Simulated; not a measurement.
# Ag3SnSe: a trial structure relaxed, part 2 of 3

Where does this trial cell of Ag3SnSe go when cell and atoms are let free?

DFT PBE, scalar-relativistic, plane waves, PAW. The steps go on from the part before.

### 4 A loose first relaxation

Input file input.yaml:

```yaml
crystal:
  lattice:
    - [4.89799672, 0.0, 0.0]
    - [0.0, 4.89799672, 0.0]
    - [0.0, 0.0, 4.89799672]
  atoms:
    - { symbol: Ag, position: [0.0, 0.5, 0.5] }
    - { symbol: Ag, position: [0.5, 0.0, 0.5] }
    - { symbol: Ag, position: [0.5, 0.5, 0.0] }
    - { symbol: Sn, position: [0.5, 0.5, 0.5] }
    - { symbol: Se, position: [0.0, 0.0, 0.0] }
basis:
  ecutwfc: 420
kpoints:
  mp_grid: { grid: [4, 4, 4] }
hamiltonian:
  xc: pbe
scf:
  occupations: { method: gaussian, width: 0.1 }
  lower_state_search: "off"
output:
  forces: true
  stress: true
  eigenvalues: true
relax:
  adjacent_minimum: "off"
  f_tol: 0.04
  max_steps: 70
  cell: { stress_tol: 0.4 }
```

The run is started by

```sh
$ dft run input.yaml --threads 1 --pin off --max-ram 2560MiB --backend cpu --events-out ev --progress --plain --runs-dir out
```

The program printed:

```text
Warning: RAYON_NUM_THREADS=1 ignored (pool sized by the plan → 1); use --threads N
Engine: dft, x86_64-unknown-linux-gnu
Pseudopotentials: kind: paw
Pseudopotential: Ag, paw, valence charge 19, recommended cutoff 420 eV (normal), Ag.paw
Pseudopotential: Sn, paw, valence charge 14, recommended cutoff 420 eV (normal), Sn.paw
Pseudopotential: Se, paw, valence charge 16, recommended cutoff 420 eV (normal), Se.paw
Functional definition: PBE
  parameter kappa = 0.804
  parameter beta = 0.06672455060314922
  exchange = pbe_x(kappa = kappa, mu = beta*pi^2/3)
  correlation = pbe_c(beta = beta)
Crystal: 5 atoms, lattice volume = 117.505 Å³
Basis set: ecut = 420 eV, 2301 PW (Γ), exchange–correlation on 72×72×72 points (8 copies of the dense FFT grid, shifted against one another)
Bands: 53, of which v1, the nominal top of the filled ones, is band 44 counted from 1 (43 counted from 0)
Symmetry: 48 space group operations
Space group: Pm-3m (ITA 221), of the structure as read, at distance tolerance 4.9e-5 Å
k-points: 10 of 64
Non-local potential: Ag, projectors of the file, l = 0: 3, l = 1: 2, l = 2: 2, l = 3: 1
Non-local potential: Sn, projectors of the file, l = 0: 2, l = 1: 2, l = 2: 2, l = 3: 2
Non-local potential: Se, projectors of the file, l = 0: 2, l = 1: 2, l = 2: 3, l = 3: 1
PAW form: soft (Blöchl's): semilocal exchange-correlation on the pseudo side does not see the compensation charge
PAW one-centre angular grid: Ag, 590 points (default); XC on 64 Gauss nodes
PAW one-centre angular grid: Sn, 590 points (default); XC on 64 Gauss nodes
PAW one-centre angular grid: Se, 590 points (default); XC on 64 Gauss nodes
Initial density: superposition of atomic densities (neutral atoms: chi_scale 0, normalization atom), corrected by the library's trained network
Initial wavefunctions: pseudopotential atomic-orbital guess
Functional: x = pbe(κ = 0.804, μ = 0.2195149727645171), c = pbe(β = 0.06672455060314922)
SCF iter   1: F=—  HF=-34260.589584 eV  |F-HF|=—  |Δ(HF+E_count)|=         —  Δρ=2.43e-3  dr2=1.85e-2  ethr=1.77e-3  ⟨swp⟩=6.4  Hψ=2046  notcnv=0  defer=9
preconditioner: auto → LDOS  [insulator: Δε(μ)=0.148 eV  Ē_g=12.870 eV  σ=0.100 eV  W_gap=0.58  n_scr=32 (ndim 8)  ℏωp=24.9 eV  f_vac=0.025  D(μ)=5.18/eV (n_scr^D=32)  ε∞_Penn≈4.8  β→1.0]
SCF iter   2: F=—  HF=-34260.588244 eV  |F-HF|=—  |Δ(HF+E_count)|=   1.34e-3  Δρ=1.32e-3  dr2=5.59e-3  ethr=2.12e-5  ⟨swp⟩=2.0  Hψ=842  notcnv=0  defer=13
SCF iter   3: F=—  HF=-34260.587821 eV  |F-HF|=—  |Δ(HF+E_count)|=   4.22e-4  Δρ=1.18e-3  dr2=2.83e-3  ethr=6.42e-6  ⟨swp⟩=2.0  Hψ=690  notcnv=0  defer=13
SCF iter   4: F=—  HF=-34260.587009 eV  |F-HF|=—  |Δ(HF+E_count)|=   8.13e-4  Δρ=2.67e-4  dr2=1.08e-4  ethr=3.25e-6  ⟨swp⟩=2.0  Hψ=773  notcnv=0  defer=13
SCF iter   5: F=—  HF=-34260.587002 eV  |F-HF|=—  |Δ(HF+E_count)|=   7.15e-6  Δρ=1.68e-4  dr2=3.13e-5  ethr=1.24e-7  ⟨swp⟩=2.1  Hψ=889  notcnv=0  defer=13
SCF iter   6: F=—  HF=-34260.587035 eV  |F-HF|=—  |Δ(HF+E_count)|=   3.34e-5  Δρ=5.77e-5  dr2=5.96e-6  ethr=3.60e-8  ⟨swp⟩=2.0  Hψ=853  notcnv=0  defer=13
SCF iter   7: F=—  HF=-34260.587034 eV  |F-HF|=—  |Δ(HF+E_count)|=   8.46e-7  Δρ=1.80e-5  dr2=4.39e-7  ethr=6.85e-9  ⟨swp⟩=2.1  Hψ=711  notcnv=0  defer=13
SCF iter   8: F=-34260.587034 eV  HF=-34260.587034 eV  |F-HF|=5.67e-8  |Δ(HF+E_count)|=   1.10e-8  Δρ=4.56e-6  dr2=3.46e-8  ethr=1.15e-10  ⟨swp⟩=11.0  Hψ=2564  notcnv=0
SCF 1 converged in 8 iterations: F = -34260.587034 eV  dr2 = 3.46e-8
relax step   1: F+E_penalty+E_count = -34260.58703421 eV  Δ(F+E_penalty+E_count) = +0.000e0 eV  max|allowed force component| = 6.942e-29 eV/Å  Δτ_max = 0.0000 Å  P = +12.180 GPa  Ω = 117.505 Å³  (8 SCF iters, dr2 threshold 1.00e-7 eV, accepted)
Crystal: 5 atoms, lattice volume = 135.541 Å³
Basis set: ecut = 420 eV, 2601 PW (Γ), exchange–correlation on 72×72×72 points (8 copies of the dense FFT grid, shifted against one another)
Initial density: handed on by an earlier stage of this run
Initial wavefunctions: those handed on with the density
iter 1 solved again at ethr=7.62e-4 eV; its pass at ethr=3.10e-3 eV (dr2=6.63e-1 eV) is discarded
SCF iter   1: F=—  HF=-34261.414984 eV  |F-HF|=—  |Δ(HF+E_count)|=         —  Δρ=1.26e-2  dr2=6.63e-1  ethr=7.62e-4  ⟨swp⟩=2.1  Hψ=2902  notcnv=0
preconditioner: auto → LDOS  [metal: Δε(μ)=0.020 eV  Ē_g=12.089 eV  σ=0.100 eV  W_gap=0.11  n_scr=32 (ndim 8)  ℏωp=23.2 eV  f_vac=0.042  D(μ)=7.05/eV (n_scr^D=80)  β→1.0]
SCF iter   2: F=—  HF=-34261.339353 eV  |F-HF|=—  |Δ(HF+E_count)|=   7.56e-2  Δρ=9.43e-3  dr2=1.94e-1  ethr=7.62e-4  ⟨swp⟩=2.3  Hψ=814  notcnv=0
SCF iter   3: F=—  HF=-34261.331008 eV  |F-HF|=—  |Δ(HF+E_count)|=   8.34e-3  Δρ=6.33e-3  dr2=1.02e-1  ethr=2.22e-4  ⟨swp⟩=2.0  Hψ=891  notcnv=0  defer=23
SCF iter   4: F=—  HF=-34261.313474 eV  |F-HF|=—  |Δ(HF+E_count)|=   1.75e-2  Δρ=1.65e-3  dr2=1.15e-2  ethr=1.17e-4  ⟨swp⟩=2.0  Hψ=656  notcnv=0  defer=23
SCF iter   5: F=—  HF=-34261.312204 eV  |F-HF|=—  |Δ(HF+E_count)|=   1.27e-3  Δρ=5.13e-4  dr2=5.31e-4  ethr=1.33e-5  ⟨swp⟩=2.1  Hψ=855  notcnv=0  defer=23
SCF iter   6: F=—  HF=-34261.312073 eV  |F-HF|=—  |Δ(HF+E_count)|=   1.31e-4  Δρ=2.57e-4  dr2=1.49e-4  ethr=6.11e-7  ⟨swp⟩=2.0  Hψ=886  notcnv=0  defer=21
SCF iter   7: F=—  HF=-34261.312079 eV  |F-HF|=—  |Δ(HF+E_count)|=   6.60e-6  Δρ=1.03e-4  dr2=2.23e-5  ethr=1.71e-7  ⟨swp⟩=2.2  Hψ=826  notcnv=0  defer=21
SCF iter   8: F=—  HF=-34261.312078 eV  |F-HF|=—  |Δ(HF+E_count)|=   9.58e-7  Δρ=3.19e-5  dr2=3.01e-6  ethr=2.57e-8  ⟨swp⟩=2.1  Hψ=677  notcnv=0  defer=21
SCF iter   9: F=-34261.312078 eV  HF=-34261.312078 eV  |F-HF|=5.19e-8  |Δ(HF+E_count)|=   4.74e-7  Δρ=7.40e-6  dr2=8.99e-8  ethr=5.75e-10  ⟨swp⟩=8.9  Hψ=2788  notcnv=0
SCF 2 converged in 9 iterations: F = -34261.312078 eV  dr2 = 8.99e-8
relax step   2: F+E_penalty+E_count = -34261.31207770 eV  Δ(F+E_penalty+E_count) = -7.250e-1 eV  max|allowed force component| = 5.596e-29 eV/Å  Δτ_max = 0.0000 Å  P = +2.166 GPa  Ω = 135.541 Å³  energy of the carried Pulay correction = -7.109e-3 eV  (9 SCF iters, dr2 threshold 5.00e-7 eV, accepted)
Crystal: 5 atoms, lattice volume = 140.189 Å³
Basis set: ecut = 420 eV, 2777 PW (Γ), exchange–correlation on 72×72×72 points (8 copies of the dense FFT grid, shifted against one another)
iter 1 solved again at ethr=3.92e-5 eV; its pass at ethr=3.10e-3 eV (dr2=3.41e-2 eV) is discarded
SCF iter   1: F=—  HF=-34261.355841 eV  |F-HF|=—  |Δ(HF+E_count)|=         —  Δρ=2.80e-3  dr2=3.41e-2  ethr=3.92e-5  ⟨swp⟩=2.1  Hψ=2687  notcnv=0
preconditioner: auto → LDOS  [insulator: Δε(μ)=0.111 eV  Ē_g=11.900 eV  σ=0.100 eV  W_gap=0.53  n_scr=32 (ndim 8)  ℏωp=22.8 eV  f_vac=0.053  D(μ)=7.21/eV (n_scr^D=80)  ε∞_Penn≈4.7  β→1.0]
SCF iter   2: F=—  HF=-34261.351984 eV  |F-HF|=—  |Δ(HF+E_count)|=   3.86e-3  Δρ=2.15e-3  dr2=1.23e-2  ethr=3.91e-5  ⟨swp⟩=2.0  Hψ=651  notcnv=0
SCF iter   3: F=—  HF=-34261.351382 eV  |F-HF|=—  |Δ(HF+E_count)|=   6.02e-4  Δρ=1.43e-3  dr2=6.12e-3  ethr=1.41e-5  ⟨swp⟩=2.0  Hψ=667  notcnv=0
SCF iter   4: F=—  HF=-34261.350342 eV  |F-HF|=—  |Δ(HF+E_count)|=   1.04e-3  Δρ=2.81e-4  dr2=3.24e-4  ethr=7.03e-6  ⟨swp⟩=2.0  Hψ=654  notcnv=0
SCF iter   5: F=—  HF=-34261.350342 eV  |F-HF|=—  |Δ(HF+E_count)|=   1.31e-7  Δρ=1.30e-4  dr2=3.00e-5  ethr=3.73e-7  ⟨swp⟩=2.0  Hψ=805  notcnv=0
SCF iter   6: F=—  HF=-34261.350334 eV  |F-HF|=—  |Δ(HF+E_count)|=   7.22e-6  Δρ=4.70e-5  dr2=3.54e-6  ethr=3.44e-8  ⟨swp⟩=2.0  Hψ=858  notcnv=0
SCF iter   7: F=—  HF=-34261.350335 eV  |F-HF|=—  |Δ(HF+E_count)|=   2.24e-7  Δρ=2.30e-5  dr2=1.05e-6  ethr=4.07e-9  ⟨swp⟩=2.0  Hψ=875  notcnv=0
SCF iter   8: F=-34261.350335 eV  HF=-34261.350335 eV  |F-HF|=2.59e-8  |Δ(HF+E_count)|=   1.68e-7  Δρ=5.34e-6  dr2=5.12e-8  ethr=5.75e-10  ⟨swp⟩=7.0  Hψ=2501  notcnv=0
SCF 3 converged in 8 iterations: F = -34261.350335 eV  dr2 = 5.12e-8
relax step   3: F+E_penalty+E_count = -34261.35033450 eV  Δ(F+E_penalty+E_count) = -3.826e-2 eV  max|allowed force component| = 1.099e-29 eV/Å  Δτ_max = 0.0000 Å  P = +0.637 GPa  Ω = 140.189 Å³  energy of the carried Pulay correction = -8.780e-3 eV  (8 SCF iters, dr2 threshold 5.00e-7 eV, accepted)
Crystal: 5 atoms, lattice volume = 142.582 Å³
Basis set: ecut = 420 eV, 2801 PW (Γ), exchange–correlation on 72×72×72 points (8 copies of the dense FFT grid, shifted against one another)
iter 1 solved again at ethr=1.07e-5 eV; its pass at ethr=3.10e-3 eV (dr2=9.29e-3 eV) is discarded
SCF iter   1: F=—  HF=-34261.355293 eV  |F-HF|=—  |Δ(HF+E_count)|=         —  Δρ=1.40e-3  dr2=8.91e-3  ethr=1.07e-5  ⟨swp⟩=2.0  Hψ=2507  notcnv=0
preconditioner: auto → LDOS  [insulator: Δε(μ)=0.105 eV  Ē_g=11.824 eV  σ=0.100 eV  W_gap=0.50  n_scr=32 (ndim 8)  ℏωp=22.6 eV  f_vac=0.058  D(μ)=7.29/eV (n_scr^D=80)  ε∞_Penn≈4.7  β→1.0]
SCF iter   2: F=—  HF=-34261.354301 eV  |F-HF|=—  |Δ(HF+E_count)|=   9.92e-4  Δρ=1.06e-3  dr2=3.18e-3  ethr=1.02e-5  ⟨swp⟩=2.0  Hψ=635  notcnv=0
SCF iter   3: F=—  HF=-34261.354153 eV  |F-HF|=—  |Δ(HF+E_count)|=   1.48e-4  Δρ=7.25e-4  dr2=1.56e-3  ethr=3.66e-6  ⟨swp⟩=2.1  Hψ=712  notcnv=0
SCF iter   4: F=—  HF=-34261.353902 eV  |F-HF|=—  |Δ(HF+E_count)|=   2.51e-4  Δρ=1.39e-4  dr2=7.66e-5  ethr=1.79e-6  ⟨swp⟩=2.0  Hψ=658  notcnv=0
SCF iter   5: F=—  HF=-34261.353852 eV  |F-HF|=—  |Δ(HF+E_count)|=   5.00e-5  Δρ=5.09e-5  dr2=5.26e-6  ethr=8.80e-8  ⟨swp⟩=2.0  Hψ=835  notcnv=0
SCF iter   6: F=—  HF=-34261.353851 eV  |F-HF|=—  |Δ(HF+E_count)|=   1.16e-6  Δρ=2.22e-5  dr2=7.75e-7  ethr=6.04e-9  ⟨swp⟩=2.1  Hψ=857  notcnv=0
SCF iter   7: F=-34261.353851 eV  HF=-34261.353851 eV  |F-HF|=1.51e-7  |Δ(HF+E_count)|=   6.15e-8  Δρ=8.05e-6  dr2=1.90e-7  ethr=5.75e-10  ⟨swp⟩=7.0  Hψ=2385  notcnv=0
SCF 4 converged in 7 iterations: F = -34261.353851 eV  dr2 = 1.90e-7
relax step   4: F+E_penalty+E_count = -34261.35385061 eV  Δ(F+E_penalty+E_count) = -3.516e-3 eV  max|allowed force component| = 1.833e-28 eV/Å  Δτ_max = 0.0000 Å  P = -0.043 GPa  Ω = 142.582 Å³  energy of the carried Pulay correction = -9.618e-3 eV  (7 SCF iters, dr2 threshold 5.00e-7 eV, accepted)
Initial wavefunctions: pseudopotential atomic-orbital guess (no wavefunctions were taken with the density)
iter 1 solved again at ethr=1.96e-7 eV; its pass at ethr=3.10e-3 eV (dr2=1.70e-4 eV) is discarded
SCF iter   1: F=—  HF=-34261.348691 eV  |F-HF|=—  |Δ(HF+E_count)|=         —  Δρ=8.19e-4  dr2=3.74e-5  ethr=1.96e-7  ⟨swp⟩=3.5  Hψ=3366  notcnv=0
preconditioner: auto → LDOS  [metal: Δε(μ)=0.094 eV  Ē_g=11.824 eV  σ=0.100 eV  W_gap=0.45  n_scr=32 (ndim 8)  ℏωp=22.6 eV  f_vac=0.058  D(μ)=7.31/eV (n_scr^D=80)  β→1.0]
SCF iter   2: F=—  HF=-34261.361638 eV  |F-HF|=—  |Δ(HF+E_count)|=   1.29e-2  Δρ=4.45e-5  dr2=2.87e-6  ethr=4.30e-8  ⟨swp⟩=2.0  Hψ=804  notcnv=0
SCF iter   3: F=—  HF=-34261.361625 eV  |F-HF|=—  |Δ(HF+E_count)|=   1.35e-5  Δρ=1.65e-5  dr2=4.01e-7  ethr=3.29e-9  ⟨swp⟩=2.0  Hψ=811  notcnv=0
SCF iter   4: F=—  HF=-34261.361625 eV  |F-HF|=—  |Δ(HF+E_count)|=   2.97e-7  Δρ=7.69e-6  dr2=9.22e-8  ethr=4.61e-10  ⟨swp⟩=2.0  Hψ=849  notcnv=0
SCF iter   5: F=—  HF=-34261.361625 eV  |F-HF|=—  |Δ(HF+E_count)|=  2.26e-10  Δρ=3.30e-6  dr2=2.20e-8  ethr=1.06e-10  ⟨swp⟩=2.0  Hψ=793  notcnv=0
SCF iter   6: F=—  HF=-34261.361625 eV  |F-HF|=—  |Δ(HF+E_count)|=   2.84e-9  Δρ=1.91e-6  dr2=6.77e-9  ethr=2.53e-11  ⟨swp⟩=2.0  Hψ=800  notcnv=0
SCF iter   7: F=-34261.361625 eV  HF=-34261.361625 eV  |F-HF|=1.49e-9  |Δ(HF+E_count)|=  6.91e-10  Δρ=6.39e-7  dr2=1.96e-9  ethr=3.68e-12  ⟨swp⟩=5.4  Hψ=1833  notcnv=0
SCF 5 converged in 7 iterations: F = -34261.361625 eV  dr2 = 1.96e-9
relax step   5: F+E_penalty+E_count = -34261.36162510 eV  Δ(F+E_penalty+E_count) = -7.774e-3 eV  max|allowed force component| = 1.542e-28 eV/Å  Δτ_max = 0.0000 Å  P = -0.034 GPa  Ω = 142.582 Å³  stress off target by 3.40e-2 GPa  SCF on the basis re-selected at this cell (its energy is not comparable with the rows above)  (7 SCF iters)
basis re-selected at this cell: Δ(F+E_penalty+E_count) = -7.774e-3 eV, ΔP = +0.009 GPa vs the last step (what re-selecting the basis moved, of the pressure what is left beyond the Pulay correction that the steps carried, after the strain that the cell walked since its last selection, with what the two solves' SCF thresholds leave and, on support functions, any second-order correction that the steps lacked; it is no measure of the basis error at this ecutwfc). This SCF's stress stands 3.40e-2 GPa from its target on what of the cell is left free (relax.cell.stress_tol is 4.00e-1 GPa) and its largest allowed force component is 1.54e-28 eV/Å (relax.f_tol is 4.00e-2 eV/Å): within both
SCF converged after 7 iterations
Free energy (F): -34261.361625 eV
Harris-Foulkes:  -34261.361625 eV  (|F-HF|=1.49e-9)
Internal energy: -34261.325145 eV  (E = F + TS)
E sigma→0 (E₀):  -34261.343385 eV
Entropy (-TS):   -0.036480 eV (-7.296 meV/atom)
Fermi energy:    7.925113 eV
--- Per-component energies (eV) ---
  E_band       = -1703.751592
  E_kinetic    = 1883.717658
  E_local      = -13178.667761  (includes V_loc(G=0)·N_el)
  E_nonlocal   = -383.054405
  E_hartree    = 6122.829537
  E_xc         = -1034.522509
  E_vxc        = -889.555136  (∫ρ·V_xc dr)
  E_paw        = -17760.037845  (= ΣΔE_a)
  E_vpaw       = -1381.850840  (= ΣTr[D̂ρ^β])
  E_aug_tail   = 0.000384  (compensation charges beyond the density's cutoff)
  E_ewald      = -9911.590204
  E_smearing   = -0.036480  (= −TS)
  E_closure    = -0.000000  (closes the sum)
  Σ components = -34261.361625   (vs F -34261.361625, Δ=0.00e0)
--- Forces (eV/Å), atoms counted from 1 ---
  atom   1  Ag     0.00000000     0.00000000     0.00000000
  atom   2  Ag    -0.00000000    -0.00000000     0.00000000
  atom   3  Ag    -0.00000000    -0.00000000     0.00000000
  atom   4  Sn    -0.00000000    -0.00000000     0.00000000
  atom   5  Se    -0.00000000    -0.00000000    -0.00000000
  max |Σ_I F_I| component: 2.21e-28 eV/Å
--- Stress (GPa, compression-positive) ---
       -0.034022      -0.000000      -0.000000
       -0.000000      -0.034022      -0.000000
       -0.000000      -0.000000      -0.034022
  P = ⅓ Tr σ = -0.0340 GPa (-0.340 kbar)
--- Band table (eV; the first three rows and the last of 10) ---
  k-point 0: bands = ["-83.5797", "-83.5794", "-83.5794", "-47.2850", "-47.2850", "-47.2850", "-46.9715", "-46.9715", "-46.9715", "-46.9710", "-46.9710", "-46.9710", "-39.1822", "-39.1822", "-39.1819", "-39.1819", "-39.1819", "-13.4470", "-13.4470", "-13.3272", "-13.3272", "-13.3272", "-3.5908", "-1.0998", "3.5399", "3.5399", "3.5399", "3.9021", "3.9021", "4.0978", "4.0978", "4.3435", "4.3435", "4.3435", "4.3667", "4.3667", "4.3667", "4.5732", "4.6218", "6.1946", "6.1946", "6.1946", "7.9621", "7.9621", "7.9621", "9.6387", "9.6387", "11.0685", "14.8114", "14.8114", "14.8114", "16.0267", "16.0267"]
  k-point 1: bands = ["-83.5797", "-83.5794", "-83.5794", "-47.2854", "-47.2850", "-47.2850", "-46.9715", "-46.9714", "-46.9714", "-46.9711", "-46.9711", "-46.9710", "-39.1822", "-39.1822", "-39.1819", "-39.1819", "-39.1819", "-13.4470", "-13.4322", "-13.3272", "-13.3258", "-13.3258", "-3.5640", "-0.9170", "3.3909", "3.5529", "3.5774", "3.5774", "3.9065", "4.0562", "4.0999", "4.0999", "4.1696", "4.3318", "4.3318", "4.3435", "4.3519", "4.4138", "4.5664", "5.9341", "6.6276", "6.6276", "7.4068", "7.9387", "7.9387", "9.7991", "10.7379", "12.6349", "13.3975", "13.9793", "13.9793", "15.1857", "15.1957"]
  k-point 2: bands = ["-83.5796", "-83.5795", "-83.5794", "-47.2858", "-47.2850", "-47.2850", "-46.9715", "-46.9713", "-46.9713", "-46.9712", "-46.9712", "-46.9710", "-39.1822", "-39.1822", "-39.1819", "-39.1819", "-39.1819", "-13.4469", "-13.4173", "-13.3272", "-13.3243", "-13.3243", "-3.5372", "-0.6874", "2.7863", "3.5665", "3.6726", "3.6726", "3.8406", "3.8406", "3.9102", "3.9596", "4.2782", "4.3007", "4.3007", "4.3365", "4.3436", "4.3905", "4.4755", "5.7497", "7.1842", "7.1842", "7.1938", "7.7354", "7.7354", "10.0204", "11.5986", "12.5080", "13.7771", "13.7771", "14.3138", "14.3138", "14.3222"]
  k-point 9: bands = ["-83.5795", "-83.5795", "-83.5795", "-47.2897", "-47.2838", "-47.2838", "-46.9731", "-46.9731", "-46.9731", "-46.9695", "-46.9695", "-46.9695", "-39.1822", "-39.1822", "-39.1819", "-39.1819", "-39.1819", "-13.4021", "-13.4021", "-13.3214", "-13.3214", "-13.3214", "-3.4963", "0.6815", "2.4287", "2.4287", "2.4287", "3.8400", "3.8400", "3.8400", "3.9159", "3.9159", "3.9159", "4.1765", "4.4574", "4.4574", "4.4986", "4.4986", "4.4986", "6.2292", "6.2292", "6.2292", "6.9696", "6.9696", "6.9696", "12.0789", "12.0789", "12.0789", "16.4733", "16.4733", "16.4733", "16.5057", "16.5057"]
--- Relaxed structure (4 steps of the walk, 4 accepted, 1 SCFs on fresh bases) ---
  F+E_penalty+E_count = -34261.36162510 eV   max|allowed force component| = 1.542e-28 eV/Å   (the final SCF, on the basis selected at the relaxed cell)
  cell:  # Å, volume = 142.5818 Å³
    - [5.224218956071254, 4.333342374871281e-33, 1.7975346147614202e-33]
    - [4.333342374871281e-33, 5.224218956071254, -2.5679065925163143e-34]
    - [1.7975346147614202e-33, -2.5679065925163143e-34, 5.224218956071254]
  atoms:
    - { symbol: Ag, position: [2.3592461014078327e-35, 0.49999999999999994, 0.49999999999999994] }
    - { symbol: Ag, position: [0.49999999999999994, -4.075433803603651e-36, 0.49999999999999994] }
    - { symbol: Ag, position: [0.49999999999999994, 0.49999999999999994, 2.457548022051653e-37] }
    - { symbol: Sn, position: [0.49999999999999994, 0.49999999999999994, 0.49999999999999994] }
    - { symbol: Se, position: [-1.0235687512824423e-34, -3.8706381351167365e-36, -1.2902127116785496e-36] }
```

Wall time 12 s (1 thread of Intel Xeon 6975P-C (Granite Rapids), shared host); peak memory 0.54 GiB.

Step by step:

```
step  E - E(step 1) (eV/cell)  largest force component (eV/Å)  pressure (GPa)  volume (Å³)
   1                   0.0000                          0.0000           12.18       117.50
   2                  -0.7250                          0.0000            2.17       135.54
   3                  -0.7633                          0.0000            0.64       140.19
   4                  -0.7668                          0.0000           -0.04       142.58
   5                  -0.7746                          0.0000           -0.03       142.58
```

Step 1 is the start. Step 5 repeats the geometry before it on a plane-wave basis chosen anew for that cell, so its energy need not be comparable with the rows above.

|  | before | after | change |
| --- | --- | --- | --- |
| a (Å) | 4.898 | 5.224 | +6.7 % |
| b (Å) | 4.898 | 5.224 | +6.7 % |
| c (Å) | 4.898 | 5.224 | +6.7 % |
| volume (Å³/atom) | 23.50 | 28.52 | +21.3 % |
| shortest distance (Å) | 2.449 | 2.612 | +6.7 % |
| space group (0.01 Å) | Pm-3m | Pm-3m | same |

The run keeps the 48 symmetry operations of the start, so it could not have lowered the symmetry.

(Continued in part 3 of 3.)
